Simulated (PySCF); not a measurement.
# One shape, several levels: doublet [As2]−

We compute a comparison of 6 runs (U-r2SCAN/def2-TZVPPD, UB3LYP/def2-TZVPPD, UBLYP/def2-TZVPPD, UCAM-B3LYP/def2-TZVPPD, UPBE/def2-TZVPPD, UPBE0/def2-TZVPPD) of doublet [As2]−. The job is set up through a Python script.

The results are computed with PySCF 2.14.0.

5 further runs of the same task are left out: 5 set aside as unsound or not needed. Runs told in other sessions of the task aren't counted.

## (1) Starting point

The species is [As2]− (2 atoms), meant as a doublet with charge -1. SMILES of the parent species: `[As]#[As]`. The shape comes from GFN2-xTB, which is rough for such elements, and wasn't checked as a minimum. That shape belongs to the parent species and isn't relaxed for this state.

Bond lengths: As1–As2 2.094 Å.

## (2) A single-point energy at U-r2SCAN/def2-TZVPPD (run 1)

Input file job.py:

```python
from pyscf import gto, dft

mol = gto.Mole()
mol.atom = 'As 0.000000 0.000000 0.000000; As 0.000000 0.000000 2.093970'
mol.verbose = 3
mol.basis = 'def2-tzvppd'
mol.spin = 1
mol.charge = -1
mol.max_memory = 1860
mol.build()

calc0 = dft.UKS(mol)
calc0.xc = 'r2scan'
calc0.grids.level = 5
calc0.conv_tol = 1e-10
calc0.kernel()
if not calc0.converged:
    calc0 = calc0.newton().run(calc0.mo_coeff, calc0.mo_occ)

etot = calc0.e_tot
print('E(%s) = %.9f' % ('R2SCAN', etot))
```

Run with:

```
$ OMP_NUM_THREADS=1 python job.py
```

Log:

```text
WARN: HOMO -0.150753942535611 >= LUMO -0.150753942535608

converged SCF energy = -4471.76989972068  <S^2> = 0.75637374  2S+1 = 2.0063636
E(R2SCAN) = -4471.769899721
```

Run time: 33 s. Hardware: 1 thread of Arm Neoverse V2, shared host; peak memory 0.59 GiB.

## (3) The energy at UB3LYP/def2-TZVPPD (run 2)

Input file input.xyz:

```xyz
2

As     0.000000     0.000000     0.000000
As     0.000000     0.000000     2.093970
```

Input file run.py:

```python
from pyscf import gto, dft

mol = gto.M(
    atom='input.xyz',
    spin=1,
    verbose=3,
    basis='def2-tzvppd',
    max_memory=1860,
    charge=-1,
)

myscf = dft.UKS(mol)
myscf.xc = 'b3lyp'
myscf.conv_tol = 1e-10
myscf.grids.level = 5
myscf.kernel()
if not myscf.converged:
    myscf = myscf.newton().run(myscf.mo_coeff, myscf.mo_occ)

etot = myscf.e_tot
print('Final energy', etot)
```

Run with:

```
$ OMP_NUM_THREADS=1 python run.py
```

Log:

```text
converged SCF energy = -4471.8701200758  <S^2> = 0.75336967  2S+1 = 2.0033668
Final energy -4471.870120075796
```

Run time: 17 s. Hardware: 1 thread of Arm Neoverse V2, shared host; peak memory 0.55 GiB.

## (4) A single-point energy at UBLYP/def2-TZVPPD (run 3)

Input file calc.py:

```python
from pyscf import gto, dft

system = gto.M(
    atom='''
As     0.000000     0.000000     0.000000
As     0.000000     0.000000     3.957030
''',
    charge=-1,
    max_memory=1860,
    unit='bohr',
    spin=1,
    basis='def2-tzvppd',
    verbose=3,
)

mf = dft.UKS(system)
mf.xc = 'blyp'
mf.conv_tol = 1e-10
mf.grids.level = 5
mf.kernel()
if not mf.converged:
    mf = mf.newton().run(mf.mo_coeff, mf.mo_occ)

energy = mf.e_tot
print(f'total energy: {energy:.8f} hartree')
```

Run with:

```
$ OMP_NUM_THREADS=1 python calc.py
```

Log:

```text
WARN: HOMO -0.140166128072745 >= LUMO -0.140166128072744

converged SCF energy = -4471.88808923378  <S^2> = 0.75165651  2S+1 = 2.0016558
total energy: -4471.88808923 hartree
```

Run time: 20 s. Hardware: 1 thread of Arm Neoverse V2, shared host; peak memory 0.55 GiB.

Runs 4 to 5 aren't shown in full; the table further down has their settings and results.

## (5) A single-point energy at UPBE0/def2-TZVPPD (run 6)

Input file geometry.xyz:

```xyz
2
As2
As     0.000000     0.000000     0.000000
As     0.000000     0.000000     2.093970
```

Input file run.py:

```python
from pyscf import gto, dft

mol = gto.Mole()
mol.atom = 'geometry.xyz'
mol.max_memory = 1860
mol.basis = 'def2-tzvppd'
mol.verbose = 3
mol.charge = -1
mol.spin = 1
mol.build()

mf = dft.UKS(mol)
mf.xc = 'pbe0'
mf.grids.level = 5
mf.conv_tol = 1e-10
mf.kernel()
if not mf.converged:
    mf = mf.newton().run(mf.mo_coeff, mf.mo_occ)

e_tot = mf.e_tot
print('E = %.10f Eh' % e_tot)
```

Run with:

```
$ OMP_NUM_THREADS=1 python run.py
```

Log:

```text
WARN: HOMO -0.137870948585869 >= LUMO -0.137870948585868

converged SCF energy = -4471.24263616366  <S^2> = 0.75509457  2S+1 = 2.0050881
E = -4471.2426361637 Eh
```

Run time: 17 s. Hardware: 1 thread of Arm Neoverse V2, shared host; peak memory 0.55 GiB.

## (6) The series

```
run                   level   energy (Eh)  HOMO energy (eV)  LUMO energy (eV)   ⟨S²⟩  wall time
  1    U-r2SCAN/def2-TZVPPD  -4471.769900              1.97              2.25  0.756       33 s
  2      UB3LYP/def2-TZVPPD  -4471.870120              1.55              2.83  0.753       17 s
  3       UBLYP/def2-TZVPPD  -4471.888089              2.43              2.45  0.752       20 s
  4  UCAM-B3LYP/def2-TZVPPD  -4472.026551              0.24              3.98  0.756       33 s
  5        UPBE/def2-TZVPPD  -4471.118414              2.21              2.27  0.752       17 s
  6       UPBE0/def2-TZVPPD  -4471.242636              1.28              2.94  0.755       17 s
```

## (7) Outcome

| quantity | value |
| --- | --- |
| run 6: total energy | -4471.24264 Eh |
| run 6: HOMO energy (highest over α and β) | 1.28 eV |
| run 6: LUMO energy (lowest over α and β) | 2.94 eV |
| run 6: ⟨S²⟩ | 0.755 |

What this shows: Totals of different functionals can't be ranked against each other. In all runs the HOMO lies above zero, from self-interaction, a short basis or an electron that isn't bound. All runs together took 2.3 min, the longest 33 s.
